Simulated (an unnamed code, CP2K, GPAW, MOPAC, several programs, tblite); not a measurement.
# Many methods on one cell: TlGaSe2 (ordering on rocksalt)

An ordered 4-atom cell of TlGaSe2 on the rocksalt lattice (R-3m), relaxed with r2SCAN in the unnamed code, was computed with several methods. Space group R-3m (No. 166), trigonal; a = 3.829 Å, c = 23.089 Å in the conventional setting, 24.44 Å³ an atom. Tl has 6 Se at 3.28 Å; Ga has 6 Se at 2.63 Å; Se has 3 Ga at 2.63 Å and 3 Tl at 3.28 Å. (Calculated; spin-unpolarised; the phase may be known or hypothetical.)

```
CELL_PARAMETERS angstrom
1.91471 1.10546 7.69645
-1.91471 1.10546 7.69645
0.00000 -2.21092 7.69645
ATOMIC_POSITIONS crystal
Tl 0.00000 0.00000 0.00000
Ga 0.50000 0.50000 0.50000
Se 0.22817 0.22817 0.22817
Se 0.77183 0.77183 0.77183
```

Gaps and times are for a single point on this cell; volume and bulk modulus come from each method's own relaxation or energy curve at fixed shape, which is too stiff where a cell has free coordinates or axes. Times are rough, from shared hosts (Arm Neoverse V2), and each method has its own mesh and cell size. A double dagger marks a value from a curve with shape and coordinates held. PM7 (MOPAC): levels, charges or heat of formation failed a check of plausibility, so no values are given. PM6 (MOPAC), PM7 (MOPAC), GFN1-xTB (tblite), GFN2-xTB (tblite) treat a cluster of cells at its zone centre, which samples few k points: where these miss a band edge, the gap comes out too large for that reason alone. Gaps from k meshes are read at a limited set of points (mesh, symmetry points, PBE's band edges), so each method's own least gap may be somewhat smaller. xTB and the PM methods were fitted mostly to molecules, and can miss a solid's gap by electronvolts. Minimal bases can be far off for gaps. Curves at held shape can't give the bulk modulus of a layered or molecular crystal, so none is listed. d marks a direct gap, i an indirect one (no mark: not told apart), a dash a value that wasn't computed or didn't pass its checks.

| method | kind | gap (eV) | own volume (Å³/atom) | bulk modulus (GPa) | atoms computed | processor time |
| --- | --- | --- | --- | --- | --- | --- |
| light PBE (260 eV and a coarse mesh) | light plane-wave | overlap 0.48 | – | – | 4 | 2.4 s |
| GFN1-xTB (tblite) | tight binding | 1.92 | – | – | 108 | – |
| GFN2-xTB (tblite) | tight binding | 1.40 | – | – | 108 | – |
| PBE | semilocal | overlap 0.48 | 25.13 | – | 4 | 12 s |
| PBE/single zeta (GPAW) | small basis | overlap 0.03 | – | – | 4 | – |
| PM7 (MOPAC) | semi-empirical | – | – | – | 108 | – |
| r2SCAN | semilocal | overlap 0.22 | 24.44 | – | 4 | 30 s |
| PBE/SZV (CP2K) | small basis | overlap 0.22 | – | – | 4 | – |
| PM6 (MOPAC) | semi-empirical | 2.33 | – | – | 108 | – |
| PBE/DZVP (CP2K) | small basis | overlap 0.49 | – | – | 4 | – |

With PBE and r2SCAN the bands overlap or touch, or nearly. Semilocal functionals can close a real gap, so this doesn't show a metal; small gaps of other methods may in turn close between the points read or with spin-orbit coupling, and the solid may be a semimetal.

Spin-orbit coupling is left out; in compounds of Pb, Bi, Tl or Hg it can lower a gap by up to about 1 eV, split its edges or invert the bands.
